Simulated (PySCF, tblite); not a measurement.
**C5H6F2GaO2−: geometry, infrared bands and NMR shifts**

Wanted: the infrared bands and NMR shifts of C5H6F2GaO2− (`C[O][Ga-]([F])([F])[c]1ccco1`), by calculation.

Computed with tblite 0.8.0 and PySCF 2.14.0, with density-fitted response routines of our own, on a single molecule in the gas phase. Atoms are numbered from 0 throughout.

### Step 1. Starting geometry

16 atoms, charge -1, multiplicity 1; geometry from: force field or distance geometry start.

Bonds of the start (Å): C0–O1 1.41, O1–Ga2 1.82, Ga2–F3 1.80, Ga2–F4 1.80, Ga2–C5 1.96, C5–C6 1.38, C6–C7 1.38, C7–C8 1.38, C8–O9 1.28, O9–C5 1.30, C0–H10 1.10, C0–H11 1.12, C0–H12 1.10, C6–H13 1.08, C7–H14 1.11, C8–H15 1.10.

### Step 2. Optimising the geometry with GFN2-xTB

What the job is given:

```
{"job": {"kind": "relax", "xc": "GFN2-xTB", "basis": "xTB"}, "charge": -1, "multiplicity": 1}
C      3.252600    -0.018800     0.648000
O      1.920800     0.279900     1.006700
Ga     0.903500    -0.427100    -0.321900
F      1.333100    -2.169300    -0.402200
F      1.479400     0.356400    -1.835700
C     -1.022400    -0.167200    -0.031600
C     -1.567900     0.953900     0.570200
C     -2.936100     0.741400     0.593400
C     -3.160600    -0.489200     0.003500
O     -2.013100    -0.953500    -0.326800
H      3.598000     0.762000    -0.049400
H      3.236600    -0.969200     0.057600
H      3.896000    -0.160100     1.531400
H     -1.071500     1.827300     0.962900
H     -3.719100     1.412900     0.990600
H     -4.136900    -0.970500    -0.140800
```

On the command line:

```bash
OMP_NUM_THREADS=1 python probes_run.py task.json out
```

One launch serves the whole session: the jobs run in the order shown.

What it wrote:

```text
step      E/eV     max force
  0    -896.15986    4.569
  1    -896.45433    0.726
  2    -896.48275    0.456
  3    -896.51976    0.649
  4    -896.53532    0.462
  5    -896.55442    0.356
  6    -896.56915    0.362
  7    -896.58486    0.367
  8    -896.59926    0.314
  9    -896.61404    0.357
 10    -896.62621    0.369
 11    -896.63833    0.309
 12    -896.65431    0.330
 13    -896.67496    0.417
 14    -896.69393    0.362
 15    -896.70545    0.269
 16    -896.71121    0.218
 17    -896.71425    0.133
 18    -896.71708    0.163
 19    -896.71976    0.171
 20    -896.72279    0.236
 21    -896.72664    0.254
 22    -896.73182    0.213
 23    -896.73758    0.216
 24    -896.74227    0.213
 25    -896.74558    0.159
 26    -896.74863    0.139
 27    -896.75155    0.142
 28    -896.75372    0.140
 29    -896.75527    0.121
 30    -896.75655    0.087
 31    -896.75772    0.073
 32    -896.75861    0.135
 33    -896.75914    0.062
 34    -896.75948    0.047
 35    -896.75973    0.038
 36    -896.75988    0.041
 37    -896.76013    0.038
 38    -896.76037    0.037
 39    -896.76063    0.036
 40    -896.76085    0.039
 41    -896.76106    0.036
 42    -896.76129    0.037
 43    -896.76156    0.039
 44    -896.76182    0.044
 45    -896.76206    0.046
 46    -896.76235    0.046
 47    -896.76286    0.071
 48    -896.76379    0.088
 49    -896.76523    0.120
 50    -896.76686    0.117
 51    -896.76820    0.081
 52    -896.76887    0.059
 53    -896.76928    0.054
 54    -896.76973    0.060
 55    -896.77004    0.071
 56    -896.77062    0.058
 57    -896.77131    0.069
 58    -896.77240    0.081
 59    -896.77318    0.057
 60    -896.77379    0.045
 61    -896.77416    0.038
 62    -896.77442    0.038
 63    -896.77462    0.033
 64    -896.77478    0.029
 65    -896.77497    0.030
 66    -896.77526    0.044
 67    -896.77564    0.040
 68    -896.77590    0.031
 69    -896.77603    0.028
 70    -896.77613    0.023
 71    -896.77622    0.017
 72    -896.77630    0.018
 73    -896.77638    0.017
 74    -896.77644    0.016
 75    -896.77651    0.018
 76    -896.77659    0.019
 77    -896.77666    0.021
 78    -896.77672    0.018
 79    -896.77678    0.023
 80    -896.77688    0.025
 81    -896.77701    0.030
 82    -896.77715    0.034
 83    -896.77729    0.029
 84    -896.77740    0.024
 85    -896.77751    0.024
 86    -896.77764    0.034
 87    -896.77780    0.044
 88    -896.77793    0.040
 89    -896.77803    0.023
 90    -896.77811    0.019
 91    -896.77817    0.019
 92    -896.77822    0.019
 93    -896.77827    0.017
 94    -896.77832    0.017
 95    -896.77836    0.019
 96    -896.77840    0.010
```

Step by step: (not every step is listed)

```csv
step,energy from step 0 (eV),largest force (eV/Å)
0,0.0000,4.5693
1,-0.2945,0.7257
2,-0.3229,0.4557
3,-0.3599,0.6491
4,-0.3755,0.4617
5,-0.3946,0.3565
6,-0.4093,0.3616
7,-0.4250,0.3665
8,-0.4394,0.3139
16,-0.5514,0.2177
24,-0.5824,0.2126
32,-0.5987,0.1352
40,-0.6010,0.0386
48,-0.6039,0.0878
56,-0.6108,0.0585
64,-0.6149,0.0286
72,-0.6164,0.0184
80,-0.6170,0.0251
88,-0.6181,0.0403
91,-0.6183,0.0194
92,-0.6184,0.0187
93,-0.6184,0.0171
94,-0.6185,0.0166
95,-0.6185,0.0188
96,-0.6185,0.0095
```

Close pairs (by a distance rule), those that changed most:

```csv
bond,before (Å),after (Å),change (Å)
C8–O9,1.281,1.342,+0.060
C5–O9,1.299,1.355,+0.056
C7–H14,1.105,1.074,-0.031
Ga2–C5,1.965,1.996,+0.031
C6–C7,1.385,1.414,+0.029
O1–Ga2,1.817,1.793,-0.024
C8–H15,1.098,1.075,-0.023
C7–C8,1.383,1.360,-0.023
```

The next job starts from the end point, and lists it.

### Step 3. Infrared spectrum with GFN2-xTB

What the job is given:

```
{"job": {"kind": "ir", "xc": "GFN2-xTB", "basis": "xTB"}, "charge": -1, "multiplicity": 1}
C      3.308052     0.096138     0.811986
O      1.958409     0.026137     0.482197
Ga     0.804452    -0.645645    -0.714481
F      0.917002    -2.437093    -0.876677
F      1.123015    -0.036352    -2.389701
C     -0.999047    -0.084861    -0.070190
C     -1.500705     0.971953     0.638186
C     -2.897329     0.776725     0.744996
C     -3.154074    -0.388427     0.091307
O     -2.020732    -0.910711    -0.401066
H      3.801275     0.932119     0.296868
H      3.853909    -0.820461     0.559056
H      3.400716     0.259763     1.896914
H     -0.924546     1.786100     1.033151
H     -3.610805     1.411258     1.236804
H     -4.067190    -0.927701    -0.083277
```

What it wrote:

```text
mode    cm-1     km/mol
  1     -12.4      0.02
  2      -4.8      0.24
  3      43.6      1.88
  4      55.7      3.46
  5      60.3      0.26
  6      86.5      5.30
  7     135.2      9.23
  8     147.7     11.66
  9     193.0     21.59
 10     193.5     40.92
 11     202.2     19.65
 12     283.7     24.51
 13     374.0     81.03
 14     396.1    112.81
 15     403.4    117.59
 16     587.4      1.59
 17     622.0      0.09
 18     743.5      5.94
 19     807.9      6.92
 20     831.6      0.13
 21     858.5      0.18
 22     877.9      2.71
 23    1029.8     24.74
 24    1073.4      0.61
 25    1086.3    244.70
 26    1106.5     23.56
 27    1143.7      2.15
 28    1155.2     12.66
 29    1157.5     26.91
 30    1207.5      4.72
 31    1359.9      8.40
 32    1422.2     20.45
 33    1431.8     16.64
 34    1498.3      0.70
 35    1505.6      0.45
 36    1553.6      9.04
 37    2836.7    115.79
 38    2858.1     95.74
 39    2895.2    102.68
 40    3123.5     27.70
 41    3138.6     89.65
 42    3155.2     31.22
```

The strongest bands and the atoms that carry them (share of the mass-weighted mode):

```csv
cm⁻¹,km/mol,atoms
374,81.0,"O1 29 %, Ga2 27 %, C0 16 %, F4 13 %"
396,112.8,"F4 60 %, Ga2 28 %"
403,117.6,"F3 59 %, Ga2 30 %"
1086,244.7,"O1 49 %, C0 48 %"
2837,115.8,"H12 78 %, H10 13 %"
2858,95.7,"H10 63 %, H11 21 %"
2895,102.7,"H11 71 %, H10 18 %"
3139,89.7,"H14 50 %, H15 32 %"
```

### Step 4. NMR shieldings: PBE0/pcSseg-1

The job, as its differences from that of step 3:

```diff
@@ -1,2 +1,2 @@
-{"job": {"kind": "ir", "xc": "GFN2-xTB", "basis": "xTB"}, "charge": -1, "multiplicity": 1}
+{"job": {"kind": "nmr", "xc": "PBE0", "basis": "pcSseg-1"}, "charge": -1, "multiplicity": 1}
 C      3.308052     0.096138     0.811986
```

Level: GIAO PBE0/pcSseg-1 NMR shielding, non-relativistic, gas phase.

What it wrote:

```text
coarse grid: 69112 points
cycle   1  E = -2467.8975837820  dE =  8.061e-01  |g| = 1.511e+00  |ddm| = 3.971e+00
cycle   2  E = -2467.4599184810  dE =  4.377e-01  |g| = 2.273e+00  |ddm| = 2.487e+00
cycle   3  E = -2468.2049985531  dE = -7.451e-01  |g| = 1.725e-01  |ddm| = 1.665e+00
cycle   4  E = -2468.2091044719  dE = -4.106e-03  |g| = 8.819e-02  |ddm| = 1.711e-01
cycle   5  E = -2468.2103131758  dE = -1.209e-03  |g| = 2.245e-02  |ddm| = 7.230e-02
cycle   6  E = -2468.2104046741  dE = -9.150e-05  |g| = 7.242e-03  |ddm| = 2.006e-02
cycle   7  E = -2468.2104146197  dE = -9.946e-06  |g| = 1.130e-03  |ddm| = 5.829e-03
final grid: 147192 points
cycle   8  E = -2468.2104840384  dE =  2.849e-07  |g| = 1.770e-03  |ddm| = 2.457e-03
cycle   9  E = -2468.2104826345  dE =  1.404e-06  |g| = 3.138e-03  |ddm| = 3.591e-03
cycle  10  E = -2468.2104846334  dE = -1.999e-06  |g| = 3.043e-04  |ddm| = 2.385e-03
cycle  11  E = -2468.2104846477  dE = -1.432e-08  |g| = 3.511e-05  |ddm| = 2.233e-04
cycle  12  E = -2468.2104846479  dE = -2.319e-10  |g| = 1.522e-05  |ddm| = 3.439e-05
converged SCF energy = -2468.2104846479

GIAO shielding tensors (ppm)
atom      isotropic    diamagn.    paramagn.     s11        s22        s33       span
  0 C      129.471     235.891    -106.420    100.074    104.344    183.995     83.921
  1 O      342.964     408.893     -65.928    298.753    360.129    370.012     71.259
  2 Ga    1605.608    2642.064   -1036.457   1554.626   1610.891   1651.306     96.680
  3 F      393.341     479.150     -85.809    340.900    399.840    439.283     98.383
  4 F      382.982     480.387     -97.405    335.910    375.178    437.859    101.949
  5 C        6.606     259.429    -252.824    -94.893      6.941    107.769    202.662
  6 C       67.023     253.343    -186.320    -31.042     78.299    153.813    184.855
  7 C       74.604     259.243    -184.639    -17.689     77.139    164.363    182.052
  8 C       42.319     250.907    -208.588    -34.562     53.411    108.109    142.671
  9 O        3.849     398.642    -394.793   -145.241   -104.720    261.509    406.749
 10 H       27.533      27.638      -0.104     22.869     24.660     35.071     12.202
 11 H       27.514      27.127       0.388     22.462     25.219     34.862     12.400
 12 H       27.674      28.055      -0.381     22.737     25.054     35.231     12.494
 13 H       25.154      34.559      -9.404     22.175     24.431     28.857      6.683
 14 H       25.560      31.985      -6.425     24.133     26.053     26.494      2.362
 15 H       24.299      29.953      -5.653     21.713     24.737     26.448      4.735
```

Run time: 4.1 min. Hardware: 1 thread of Intel Xeon at 2.50GHz, shared host; peak memory 1 GiB.

The references, computed at this level on geometries of the same kind, shield at (ppm): 1H TMS 31.72, 13C TMS 186.9, 19F CFCl3 170.9, 17O H2O 336.1. Their shielding less the atom's gives the shift. The references are single molecules in the gas phase, so shifts against H2O, NH3, PH3, H3PO4 or CFCl3 are not on the usual liquid scales and can be off by tens of ppm. Atoms listed in one row are averaged.

```csv
atoms,environment,σ (ppm),δ (ppm)
C5,substituted aromatic carbon next to the ring oxygen,6.6,180.3
C8,aromatic CH next to the ring oxygen,42.3,144.6
C6,aromatic CH,67.0,119.9
C7,aromatic CH,74.6,112.3
C0,methyl carbon bonded to O,129.5,57.5
H15,hydrogen on an aromatic CH next to the ring oxygen,24.30,7.42
H13,hydrogen on an aromatic CH,25.15,6.56
H14,hydrogen on an aromatic CH,25.56,6.16
"H10, H11, H12",hydrogen on a methyl carbon bonded to O,27.57,4.14
O9,aromatic ring oxygen,3.8,332.2
O1,"oxygen bonded to C, Ga",343.0,-6.9
Ga2,"Ga bonded to C, 2 F, O",1606,–
"F3, F4",fluorine bonded to Ga,388.2,-217.2
```

Charges from the same density, by scheme (e):

```csv
atoms,Mulliken,IAO,Hirshfeld,ESP fit
C0,0.05,-0.17,-0.06,0.11
O1,-0.79,-0.65,-0.33,-0.62
Ga2,1.27,1.13,0.44,1.07
"F3, F4",-0.58,-0.60,-0.40,-0.55
C5,-0.12,-0.12,-0.07,-0.32
C6,-0.15,-0.23,-0.12,-0.07
C7,-0.20,-0.25,-0.12,-0.33
C8,0.13,-0.03,-0.03,0.01
O9,-0.38,-0.22,-0.07,-0.10
```

Mayer bond orders: C0–O1 1.00, O1–Ga2 0.67, Ga2–F3 0.73, Ga2–F4 0.72, Ga2–C5 0.61, C5–C6 1.58, C6–C7 1.25, C7–C8 1.58, C8–O9 1.10, O9–C5 1.00.

Ring of atoms C5, C6, C7, C8, O9: NICS(0) -12.3, NICS(1) -11.1, NICS(1)zz -28.4 ppm (means of both faces).

Orbitals, density, ELF and potential are computed afterwards from the orbital file.

Frontier orbitals at PBE0/pcSseg-1, with the share of their density that lies nearest to each atom:

```csv
orbital,energy (eV),lies on
HOMO,-2.74,"C5, C8 about 28 % each; C6 17 %; C7 8 %"
LUMO,4.03,"C5, C8 about 24 % each; O9 17 %; C7 11 %"
```

ELF in a plane through or near 8 of the atoms.

Ten even steps from '0' (0.00) to '9' (1.00):
```
0000000000000000000000000000
0000000000000000000000000000
0000000000000000000000000000
0000000000000000000000000000
0000000000000015300004300000
0000000000000069830069930000
0000002200100069962499980000
0000046522751017538469950000
0000166357872015319156500000
0000156284371257863685100000
0000488347821394152425520000
0000597014147276677748983000
0000152001146232477638983000
0000000000110100388402530000
0000000001466300144100000000
0000000001466310000000000000
0000000000233100000000000000
0000000000000000000000000000
0000000000000000000000000000
0000000000000000000000000000
```
The map spans 13.2 Å across and 10.2 Å up, centred on the molecule. Atoms in the plane (x, y in Å): C0 (-3.3, 0.6), O1 (-2.0, 0.3), Ga2 (-0.8, -1.1), C5 (1.0, -0.3), C6 (1.5, 1.0), C7 (2.9, 0.9), O9 (2.0, -1.1), H14 (3.7, 1.6).

log10 of the density (e/Å³) in the same plane.

Ten even steps from '0' (-4.0) to '9' (1.5):
```
0000000000000000000000000000
0000000000000000000000000000
0000000000000000000000000000
0000000000000012211111100000
0000122221000234433333321000
0001233332111345544455432000
0012345544433356665667642100
0013466666654456777777642100
0023467777765456787896542100
0023467778875567776776532100
0023466667776679876787643200
0012455455689767788777653200
0012334345689766688766643200
0001122234566654566554432100
0000000134666543444432221000
0000000124566542233221100000
0000000013455431000000000000
0000000001222210000000000000
0000000000000000000000000000
0000000000000000000000000000
```
The map spans 13.2 Å across and 10.2 Å up, centred on the molecule. Atoms in the plane (x, y in Å): C0 (-3.3, 0.6), O1 (-2.0, 0.3), Ga2 (-0.8, -1.1), C5 (1.0, -0.3), C6 (1.5, 1.0), C7 (2.9, 0.9), O9 (2.0, -1.1), H14 (3.7, 1.6).

On the surface of density 0.002 e/bohr³ the electrostatic potential runs from -5.68 V near F4 to -1.74 V near H15.

### Step 5. Summary of results

```
                                                                 quantity                                 value
                                strongest single infrared mode (GFN2-xTB)                 1086 cm⁻¹, 245 km/mol
                                             zero-point energy (GFN2-xTB)                         62.4 kcal/mol
                                   13C shifts against TMS (PBE0/pcSseg-1)  180.3, 144.6, 119.9, 112.3, 57.5 ppm
   1H shifts against TMS (PBE0/pcSseg-1, means over atoms taken as alike)            7.42, 6.56, 6.16, 4.14 ppm
                                   17O shifts against H2O (PBE0/pcSseg-1)                       332.2, -6.9 ppm
19F shifts against CFCl3 (PBE0/pcSseg-1, means over atoms taken as alike)                            -217.2 ppm
                                         shieldings of Ga (PBE0/pcSseg-1)                        Ga2 1605.6 ppm
```

Relaxing lowered the energy by 0.619 eV in 96 steps; the close pair that moved most is C8–O9, from 1.281 to 1.342 Å. The lowest mode is slightly imaginary (12i cm⁻¹), a soft motion within the noise of the Hessian, so the minimum is not strictly shown. The strongest single mode, at 1086 cm⁻¹, moves mainly O1 and C0. Unscaled tight-binding wavenumbers are off by several per cent, some by more. Its intensities can rank the bands wrongly. At PBE0/pcSseg-1: The largest span, 407 ppm, is at O9, where the paramagnetic term is -395 ppm. NICS(1)zz of -28 ppm above the planar ring from C5 marks a diatropic (aromatic) ring current. Spin-orbit coupling is left out, which matters for shieldings and couplings at and beside the heavy atoms.
